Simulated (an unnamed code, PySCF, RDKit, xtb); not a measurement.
**Isomers of C4H2F2Ti, a sample narrowed down**

Which of a sample of isomers of C4H2F2Ti is the most stable in the gas at 298.15 K, and what are its properties? The sample is small against all isomers, and the most stable one of this formula need not be in it. One structure proposed beforehand is put among the starts (marked given), to see whether the search confirms or beats it.

Plan: many cheap relaxations first (GFN2-xTB), then density-functional screening, relaxation at PBE0-D4/def2-SVP, vibrations (at GFN2-xTB) and a final energy. The numbers are computed, not measured.

4 further runs of the same task are left out: 4 set aside as unsound or not needed.

**1. Drawing up candidates**

Isomers were drawn by moving bonds and hydrogen atoms under normal valences; this is a sample, not all of them. O–O, O–halogen and N–halogen bonds and N–N–N chains are not drawn. That gives 1 candidate.

| label | SMILES | spin |
| --- | --- | --- |
| c007 | C#[C][Ti]([F])([F])[C]#C | singlet |

Candidates are built by distance geometry, with a force field where one applies, in up to four conformers (letters a to d). 6 more come from a given structure, shaken or with two atoms exchanged.

**2. First filter: tight binding**

All 8 starts are relaxed the same way. One of them, c007a (given structure), in full:

File start.xyz:

```xyz
9
c007a
C      0.844900    -2.735800     0.457200
C      0.599700    -1.616400    -0.060200
C     -0.730300     1.509900     0.428200
C     -1.277600     2.206900     1.219500
F     -0.734400     0.055400    -2.515000
F      1.951500     1.047700    -1.427500
Ti     0.234900     0.260200    -0.949400
H      1.004400    -3.619800     0.882000
H     -1.804700     2.845700     1.948000
```

Command:

```sh
$ xtb start.xyz --gfn 2 --opt
```

The program printed (excerpt; [...] marks lines left out):

```text
* xtb version 6.7.1
[...]
          :  # basis functions                  36          :
[...]
          :  # electrons                        36          :
[...]
          :  Hamiltonian                  GFN2-xTB          :
[...]
          :  net charge                          0          :
          :  unpaired electrons                  0          :
[...]
   *** convergence criteria satisfied after 12 iterations ***
[...]
   *** GEOMETRY OPTIMIZATION CONVERGED AFTER 11 ITERATIONS ***
[...]
   *** convergence criteria satisfied after 3 iterations ***
[...]
         ::                     SUMMARY                     ::
         :::::::::::::::::::::::::::::::::::::::::::::::::::::
         :: total energy             -20.695788873343 Eh    ::
         :: gradient norm              0.000925986585 Eh/a0 ::
         :: HOMO-LUMO gap              2.695321687829 eV    ::
         ::.................................................::
         :: SCC energy               -20.993011101818 Eh    ::
         :: -> isotropic ES            0.058620226418 Eh    ::
         :: -> anisotropic ES         -0.005151361288 Eh    ::
         :: -> anisotropic XC          0.014970148035 Eh    ::
         :: -> dispersion             -0.005043190237 Eh    ::
         :: repulsion energy           0.297222228475 Eh    ::
         :: add. restraining           0.000000000000 Eh    ::
         :: total charge              -0.000000000000 e     ::
         :::::::::::::::::::::::::::::::::::::::::::::::::::::
[...]
        18        2.0000           -0.4148543             -11.2888 (HOMO)
        19                         -0.3158030              -8.5934 (LUMO)
[...]
     #   Z          covCN         q      C6AA      α(0)
     1   6 C        1.915    -0.058    32.671     9.231
     2   6 C        1.815    -0.176    36.255     9.729
     3   6 C        1.815    -0.176    36.252     9.729
     4   6 C        1.915    -0.058    32.672     9.231
     5   9 F        0.664    -0.392    13.449     4.329
     6   9 F        0.664    -0.392    13.447     4.329
     7  22 Ti       3.009     1.075   102.331    24.702
     8   1 H        0.927     0.088     1.894     2.152
     9   1 H        0.927     0.088     1.894     2.152
[...]
     #   Z sym  total        # sym  WBO       # sym  WBO       # sym  WBO
 ---------------------------------------------------------------------------
     1   6 C    3.975 --     2 C    2.865     8 H    0.949     7 Ti   0.143
     2   6 C    3.900 --     1 C    2.865     7 Ti   0.937
     3   6 C    3.900 --     4 C    2.864     7 Ti   0.937
     4   6 C    3.975 --     3 C    2.864     9 H    0.949     7 Ti   0.143
     5   9 F    1.074 --     7 Ti   0.986
     6   9 F    1.074 --     7 Ti   0.986
     7  22 Ti   4.195 --     6 F    0.986     5 F    0.986     3 C    0.937
                             2 C    0.937     4 C    0.143     1 C    0.143
     8   1 H    0.992 --     1 C    0.949
     9   1 H    0.992 --     4 C    0.949
 ---------------------------------------------------------------------------
[...]
molecular dipole:
                 x           y           z       tot (Debye)
 q only:       -0.261      -0.253       0.878
   full:       -0.102      -0.106       0.365       1.000
molecular quadrupole (traceless):
[...]
          | TOTAL ENERGY              -20.695788873343 Eh   |
          | GRADIENT NORM               0.000925986585 Eh/α |
          | HOMO-LUMO GAP               2.695321687829 eV   |
           -------------------------------------------------
[...]
```

**3. Distinct minima at GFN2-xTB**

8 of the 8 relaxations converged; 2 ended on a minimum already found. 6 distinct structures remain:

| label | start | SMILES after | spin | energy (kcal/mol) | note |
| --- | --- | --- | --- | --- | --- |
| c998 | altered | C#[C][Ti]([F])([F])[C]#C | singlet | 0.0 |  |
| c057 | altered | [F][Ti]123([F])[CH][C]1[C]2[CH]3 ‡ | singlet | 11.9 |  |
| c562 | altered | [CH][C]1[C]2[CH][Ti]12([F])[F] ‡ | triplet | 44.6 |  |
| c266 | altered | [CH][C]1[C]([CH])[Ti]1([F])[F] ‡ | triplet | 60.8 |  |
| c721 | altered | [F][CH]1[C]2[C]3[CH][Ti]321[F] ‡ | singlet | 103.8 |  |
| c912 | altered | [CH][C][Ti]1([F])[C][C]1.[FH] ‡ | singlet | 122.4 | loosely bound |

‡ marks the bonded skeleton alone, with all bonds drawn single: no Lewis structure was assigned that passes a check against the bond lengths.

GFN2-xTB has no spin polarisation, so it can't rank spin states and is rough for open shells.

**4. Second filter: single points**

A choice of the minima (the low ones first, few conformers of a pattern, up to a cap) and the lowest that fell apart get a single point at r2SCAN-D4/def2-SVP on the tight-binding geometry, and one at HF/STO-3G for comparison. The lowest singlets are also tried as triplets at the same geometry (label ending in t). The first, c998:

File input.yaml:

```yaml
crystal:
  periodic: [false, false, false]
  atoms:
    - {symbol: C, position_ang: [0.547607, -2.853328, 0.272019]}
    - {symbol: C, position_ang: [0.388512, -1.757697, -0.215574]}
    - {symbol: C, position_ang: [-0.688188, 1.189709, 0.364827]}
    - {symbol: C, position_ang: [-1.186031, 1.899881, 1.208220]}
    - {symbol: F, position_ang: [-0.963752, -0.099100, -2.379347]}
    - {symbol: F, position_ang: [1.703410, 0.694352, -1.446135]}
    - {symbol: Ti, position_ang: [0.148895, 0.050905, -1.071942]}
    - {symbol: H, position_ang: [0.685141, -3.810579, 0.700661]}
    - {symbol: H, position_ang: [-1.617073, 2.523154, 1.946465]}
basis:
  gaussian: {orbitals: def2-SVP}
hamiltonian: {xc: {name: r2SCAN}, dispersion: d4}
scf: {lower_state_search: "off"}
output: {orbitals: {seedname: orbitals}}
```

Command:

```sh
$ dft run input.yaml --threads 2 --pin off --max-ram 5220MiB --events-out events.jsonl --progress --plain --runs-dir runs
```

The program printed (excerpt; [...] marks lines left out):

```text
Warning: RAYON_NUM_THREADS=2 ignored (pool sized by the plan → 2); use --threads N
Functional definition: r2SCAN
  name "r2SCAN"
[...]
1424 factors; their error is unknown
[...]
mean field -32713.92790393 eV, -1202.2146761727 hartree, gradient 6.4e-6 eV, S^2 0.000000; 0 other end points of the search recorded, 0 dependent functions left out
reference -32713.92794368 eV, -1202.2146776333 hartree; 33, 33 occupied and 92, 92 virtual orbitals, 1424 factors
Total energy: -32713.98271855 eV, -1202.2166905730 hartree
Checks for a lower state left out: stability, starts, cluster_reference, orbital_swaps, neighbouring_geometries, increment
```

It took 2.8 s on 2 threads of Intel Xeon Platinum 8488C (Sapphire Rapids), shared host; peak memory 0.18 GiB.

Relative energies in kcal/mol, each column from its lowest structure that stays in one piece:

| label | SMILES | spin | GFN2-xTB | HF/STO-3G | r2SCAN-D4/def2-SVP |
| --- | --- | --- | --- | --- | --- |
| c057 | [F][Ti]123([F])[CH][C]1[C]2[CH]3 ‡ | singlet | 11.9 | 9.1 | 0.0 |
| c998 | C#[C][Ti]([F])([F])[C]#C | singlet | 0.0 | 0.0 | 40.5 |
| c562 | [CH][C]1[C]2[CH][Ti]12([F])[F] ‡ | triplet | 44.6 | 50.2 | 48.3 |
| c057t | [F][Ti]123([F])[CH][C]1[C]2[CH]3 ‡ | triplet | – | – | 74.1 |
| c266 | [CH][C]1[C]([CH])[Ti]1([F])[F] ‡ | triplet | 60.8 | 110.6 | 88.0 |
| c998t | C#[C][Ti]([F])([F])[C]#C | triplet | – | – | 112.2 |

‡ marks the bonded skeleton alone, with all bonds drawn single: no Lewis structure was assigned that passes a check against the bond lengths.

**5. Refinement at PBE0-D4/def2-SVP**

3 candidates are relaxed at PBE0-D4/def2-SVP (chosen among the lowest in one piece, with other spins of them). The first, c998:

input.yaml: that of step 4 with these lines changed.

```diff
@@ -1 +1,4 @@
+basis:
+  gaussian:
+    orbitals: def2-SVP
 crystal:
@@ -12,6 +15,8 @@
     - {symbol: H, position_ang: [-1.617073, 2.523154, 1.946465]}
-basis:
-  gaussian: {orbitals: def2-SVP}
-hamiltonian: {xc: {name: r2SCAN}, dispersion: d4}
-scf: {lower_state_search: "off"}
-output: {orbitals: {seedname: orbitals}}
+hamiltonian:
+  xc: {name: PBE0}
+  dispersion: d4
+scf:
+  lower_state_search: off
+relax:
+  f_tol: 0.006
```

Command:

```sh
$ dft run input.yaml --threads 2 --pin off --max-ram 5220MiB --events-out events.jsonl --progress --plain --runs-dir runs
```

The program printed (excerpt; [...] marks lines left out):

```text
Warning: RAYON_NUM_THREADS=2 ignored (pool sized by the plan → 2); use --threads N
[...]
Functional definition: PBE0
  name "PBE0"
[...]
1444 factors; integrals over basis functions are off by at most 2.1e-4 eV
[...]
mean field -32703.06961580 eV, -1201.8156414441 hartree, gradient 2.9e-6 eV, S^2 0.000000; 0 other end points of the search recorded, 0 dependent functions left out
[...]
reference -32703.06968949 eV, -1201.8156441519 hartree; 33, 33 occupied and 92, 92 virtual orbitals, 1444 factors
relax step   1: F+E_penalty+E_count = -32703.25405036 eV  Δ(F+E_penalty+E_count) = +0.000e0 eV  max|allowed force component| = 1.726e0 eV/Å  Δτ_max = 0.0000 Å  (20 SCF iters, accepted)
[...]
relax step   4: F+E_penalty+E_count = -32703.31569253 eV  Δ(F+E_penalty+E_count) = -1.287e-3 eV  max|allowed force component| = 9.196e-2 eV/Å  Δτ_max = 0.0261 Å  (22 SCF iters, accepted)
[...]
Atom 0 at     0.548999    -2.868405     0.279499 Å, force    -0.000654    -0.000169     0.001787 eV/Å
Atom 1 at     0.396743    -1.762722    -0.227733 Å, force     0.000375     0.000897    -0.001647 eV/Å
Atom 2 at    -0.684294     1.204397     0.356212 Å, force     0.000574     0.000434    -0.001669 eV/Å
Atom 3 at    -1.192073     1.910747     1.220058 Å, force    -0.000276    -0.000805     0.001571 eV/Å
Atom 4 at    -0.914177    -0.074420    -2.402815 Å, force     0.000075     0.000080     0.000484 eV/Å
Atom 5 at     1.675057     0.692653    -1.507018 Å, force    -0.000353    -0.000028     0.000263 eV/Å
Atom 6 at     0.145038     0.045042    -1.048372 Å, force    -0.000623    -0.001526     0.002990 eV/Å
Atom 7 at     0.681548    -3.839154     0.728036 Å, force    -0.000541     0.003457    -0.001375 eV/Å
Atom 8 at    -1.638319     2.529161     1.981328 Å, force     0.001423    -0.002341    -0.002404 eV/Å
Dipole moment:    -0.099599    -0.111747     0.383957 e Å
Checks for a lower state left out: stability, starts, cluster_reference, orbital_swaps, neighbouring_geometries, increment
```

Wall time 21 s (2 threads of Intel Xeon Platinum 8488C (Sapphire Rapids), shared host); peak memory 0.31 GiB.

Energy change by step (eV): 0.0000, -0.0555, -0.0604, -0.0616, -0.0619.

After the run. Bond lengths: C1–C2 1.226 Å, C3–C4 1.226 Å, C2–Ti7 2.001 Å, C3–Ti7 2.001 Å, F5–Ti7 1.724 Å, F6–Ti7 1.724 Å, C1–H8 1.078 Å, C4–H9 1.078 Å. Angles: C1–C2–Ti7 179.8°, C4–C3–Ti7 179.8°, C2–Ti7–C3 106.7°, C2–Ti7–F5 109.7°, C2–Ti7–F6 109.7°, C3–Ti7–F5 109.7°, C3–Ti7–F6 109.7°, F5–Ti7–F6 111.3°, C2–C1–H8 179.8°, C3–C4–H9 179.8°.

**6. Ranking at PBE0-D4/def2-SVP**

| label | spin | r2SCAN-D4/def2-SVP (kcal/mol) | PBE0-D4/def2-SVP, relaxed (kcal/mol) | time | note |
| --- | --- | --- | --- | --- | --- |
| c057 | singlet | 0.0 | 0.0 | 31 s |  |
| c562 | triplet | 48.3 | 41.6 | 3.2 min | rearranged to [CH][C][C]1[CH][Ti]1([F])[F] ‡ |
| c998 | singlet | 40.5 | 42.2 | 21 s |  |

‡ marks the bonded skeleton alone, with all bonds drawn single: no Lewis structure was assigned that passes a check against the bond lengths.

c057: Bond lengths: C1–C2 1.295 Å, C2–C3 1.332 Å, C3–C4 1.295 Å, C1–Ti7 2.107 Å, C2–Ti7 2.116 Å, C3–Ti7 2.116 Å, C4–Ti7 2.107 Å, F5–Ti7 1.749 Å, F6–Ti7 1.749 Å, C1–H8 1.088 Å, C4–H9 1.088 Å. Some angles: C1–C2–C3 143.4°, C1–C2–Ti7 71.8°, C3–C2–Ti7 71.7°, C2–C1–Ti7 72.5°, C2–C3–C4 143.4°, C2–C3–Ti7 71.7°, C4–C3–Ti7 71.8°, C3–C4–Ti7 72.5°, C1–Ti7–C2 35.7°, C1–Ti7–C3 72.4°.

c562: Bond lengths: C1–C2 1.229 Å, C2–C4 1.354 Å, C3–C4 1.276 Å, C3–Ti7 2.139 Å, C4–Ti7 2.285 Å, F5–Ti7 1.765 Å, F6–Ti7 1.765 Å, C1–H8 1.075 Å, C3–H9 1.092 Å. Some angles: C1–C2–C4 178.6°, C2–C4–C3 178.0°, C2–C4–Ti7 110.9°, C3–C4–Ti7 67.1°, C4–C3–Ti7 79.6°, C3–Ti7–C4 33.3°, C3–Ti7–F5 116.0°, C3–Ti7–F6 116.0°, C4–Ti7–F5 116.7°, C4–Ti7–F6 116.7°.

c998: Bond lengths: C1–C2 1.226 Å, C3–C4 1.226 Å, C2–Ti7 2.001 Å, C3–Ti7 2.001 Å, F5–Ti7 1.724 Å, F6–Ti7 1.724 Å, C1–H8 1.078 Å, C4–H9 1.078 Å. Angles: C1–C2–Ti7 179.8°, C4–C3–Ti7 179.8°, C2–Ti7–C3 106.7°, C2–Ti7–F5 109.7°, C2–Ti7–F6 109.7°, C3–Ti7–F5 109.7°, C3–Ti7–F6 109.7°, F5–Ti7–F6 111.3°, C2–C1–H8 179.8°, C3–C4–H9 179.8°.

**7. Harmonic analysis of the finalists**

The lowest few in one piece go on as finalists. In this search the thermal terms come from GFN2-xTB at its own nearest minimum. The first, c998:

File start.xyz:

```xyz
9
c998
C      0.548999    -2.868405     0.279499
C      0.396743    -1.762722    -0.227733
C     -0.684294     1.204397     0.356212
C     -1.192073     1.910747     1.220058
F     -0.914177    -0.074420    -2.402815
F      1.675057     0.692653    -1.507018
Ti     0.145038     0.045042    -1.048372
H      0.681548    -3.839154     0.728036
H     -1.638319     2.529161     1.981328
```

Command:

```sh
$ xtb start.xyz --gfn 2 --ohess tight
```

The program printed (excerpt; [...] marks lines left out):

```text
* xtb version 6.7.1
[...]
          :  # basis functions                  36          :
[...]
          :  # electrons                        36          :
[...]
          :  Hamiltonian                  GFN2-xTB          :
[...]
          :  net charge                          0          :
          :  unpaired electrons                  0          :
[...]
   *** convergence criteria satisfied after 12 iterations ***
[...]
   *** GEOMETRY OPTIMIZATION CONVERGED AFTER 11 ITERATIONS ***
[...]
   *** convergence criteria satisfied after 3 iterations ***
[...]
         ::                     SUMMARY                     ::
         :::::::::::::::::::::::::::::::::::::::::::::::::::::
         :: total energy             -20.695801581447 Eh    ::
         :: gradient norm              0.000146562165 Eh/a0 ::
         :: HOMO-LUMO gap              2.695615522023 eV    ::
         ::.................................................::
         :: SCC energy               -20.993085791203 Eh    ::
         :: -> isotropic ES            0.058660222005 Eh    ::
         :: -> anisotropic ES         -0.005092401458 Eh    ::
         :: -> anisotropic XC          0.014898049729 Eh    ::
         :: -> dispersion             -0.005050203769 Eh    ::
         :: repulsion energy           0.297284209757 Eh    ::
         :: add. restraining           0.000000000000 Eh    ::
         :: total charge               0.000000000000 e     ::
         :::::::::::::::::::::::::::::::::::::::::::::::::::::
[...]
        18        2.0000           -0.4148766             -11.2894 (HOMO)
        19                         -0.3158145              -8.5938 (LUMO)
[...]
molecular dipole:
                 x           y           z       tot (Debye)
 q only:       -0.231      -0.259       0.890
   full:       -0.098      -0.110       0.377       1.029
molecular quadrupole (traceless):
[...]
          | TOTAL ENERGY              -20.695801581448 Eh   |
          | TOTAL ENTHALPY            -20.646021189386 Eh   |
          | TOTAL FREE ENERGY         -20.691618050362 Eh   |
          | GRADIENT NORM               0.000146582856 Eh/α |
[...]
```

**8. Thermal terms of the finalists**

As xtb prints them, at 298.15 K, with its own treatment of low modes:

| label | SMILES | spin | lowest mode (cm⁻¹) | zero-point (kcal/mol) | G − E (kcal/mol) |
| --- | --- | --- | --- | --- | --- |
| c057 | [F][Ti]123([F])[CH][C]1[C]2[CH]3 ‡ | singlet | 107 | 25.3 | 5.2 |
| c562 | [CH][C][C]1[CH][Ti]1([F])[F] ‡ | triplet | 52 | 24.2 | 2.5 |
| c998 | C#[C][Ti]([F])([F])[C]#C | singlet | 64 | 24.5 | 2.6 |

‡ marks the bonded skeleton alone, with all bonds drawn single: no Lewis structure was assigned that passes a check against the bond lengths.

**9. The final energy**

Single points at CCSD(T)/def2-SVP on the refined geometries decide the order.

c057, CCSD(T)/def2-SVP:

File input.yaml:

```yaml
crystal:
  periodic: [false, false, false]
  atoms:
    - {symbol: C, position_ang: [1.367416, -1.077963, -0.310863]}
    - {symbol: C, position_ang: [1.363933, 0.138697, 0.133247]}
    - {symbol: C, position_ang: [0.568449, 1.156956, 0.456408]}
    - {symbol: C, position_ang: [-0.670289, 1.530313, 0.516913]}
    - {symbol: F, position_ang: [-1.293917, -0.444608, -1.825720]}
    - {symbol: F, position_ang: [-1.463620, -1.461795, 0.960609]}
    - {symbol: Ti, position_ang: [-0.640586, -0.449260, -0.203625]}
    - {symbol: H, position_ang: [2.094525, -1.851819, -0.548862]}
    - {symbol: H, position_ang: [-1.237512, 2.413278, 0.804692]}
basis:
  gaussian:
    orbitals: def2-SVP
correlation:
  method: ccsd_t
  frozen_orbitals: {Ti: 5, F: 1, C: 1, H: 0}
```

Command:

```sh
$ dft run input.yaml --threads 2 --pin off --max-ram 5220MiB --events-out events.jsonl --progress --plain --runs-dir runs
```

The program printed (excerpt; [...] marks lines left out):

```text
Warning: RAYON_NUM_THREADS=2 ignored (pool sized by the plan → 2); use --threads N
Functional definition: HF
  name "HF"
[...]
1290 factors; integrals over basis functions are off by at most 1.1e-3 eV
[...]
mean field -32641.31333294 eV, -1199.5461399086 hartree, gradient 3.1e-6 eV, S^2 0.000000; 0 other end points of the search recorded, 0 dependent functions left out; unrestricted orbitals would lower it
11 core orbitals not correlated: weight in the atoms' cores, before any rotation towards them, 1.000 or more for the frozen orbitals, at most 0.000 for the correlated occupied ones
reference -32641.31333294 eV, -1199.5461399086 hartree; 22, 22 occupied and 92, 92 virtual orbitals, 1290 factors
second order -32.96537387 eV of doubles, -0.00000000 eV of singles
cycle   1  -31.44704272 eV  change     1.5e0 eV  update   2.3e-1
[...]
cycle  12  -32.96425368 eV  change   -2.2e-5 eV  update   2.0e-5
perturbative correction -1.64930152 eV, -0.0606107130 hartree
Total energy: -32675.92688814 eV, -1200.8181646003 hartree
```

It took 30 s on 2 threads of Intel Xeon Platinum 8488C (Sapphire Rapids), shared host; peak memory 0.89 GiB.

**10. c057 at MP2/def2-TZVPP**

input.yaml: that of step 9 with these lines changed.

```diff
@@ -14,5 +14,5 @@
   gaussian:
-    orbitals: def2-SVP
+    orbitals: def2-TZVPP
 correlation:
-  method: ccsd_t
+  method: mp2
   frozen_orbitals: {Ti: 5, F: 1, C: 1, H: 0}
```

Command:

```sh
$ dft run input.yaml --threads 2 --pin off --max-ram 5220MiB --events-out events.jsonl --progress --plain --runs-dir runs
```

The program printed:

```text
Warning: RAYON_NUM_THREADS=2 ignored (pool sized by the plan → 2); use --threads N
[... 2 set-up lines as earlier in the session ...]
  exchange = exact_x
  correlation = 0
1806 factors; integrals over basis functions are off by at most 7.2e-4 eV
mean field evaluation 1: about -32648.5955 eV, gradient 6.0e1 eV
mean field evaluation 2: about -32648.9831 eV, gradient 6.0e1 eV
mean field evaluation 4: about -32656.0755 eV, gradient 7.8e0 eV
mean field evaluation 8: about -32656.3167 eV, gradient 9.6e-1 eV
mean field evaluation 16: about -32656.3253 eV, gradient 1.8e-6 eV
mean field -32656.32531829 eV, -1200.0978201949 hartree, gradient 1.9e-6 eV, S^2 0.000000; 0 other end points of the search recorded, 0 dependent functions left out; unrestricted orbitals would lower it
11 core orbitals not correlated: weight in the atoms' cores, before any rotation towards them, 1.000 or more for the frozen orbitals, at most 0.000 for the correlated occupied ones
reference -32656.32531829 eV, -1200.0978201949 hartree; 22, 22 occupied and 245, 245 virtual orbitals, 1806 factors
second order -42.65257860 eV of doubles, -0.00000000 eV of singles
Total energy: -32698.97789689 eV, -1201.6652735474 hartree
```

Wall time 12 s (2 threads of Intel Xeon Platinum 8488C (Sapphire Rapids), shared host); peak memory 0.89 GiB.

[end of part 1 of 2]
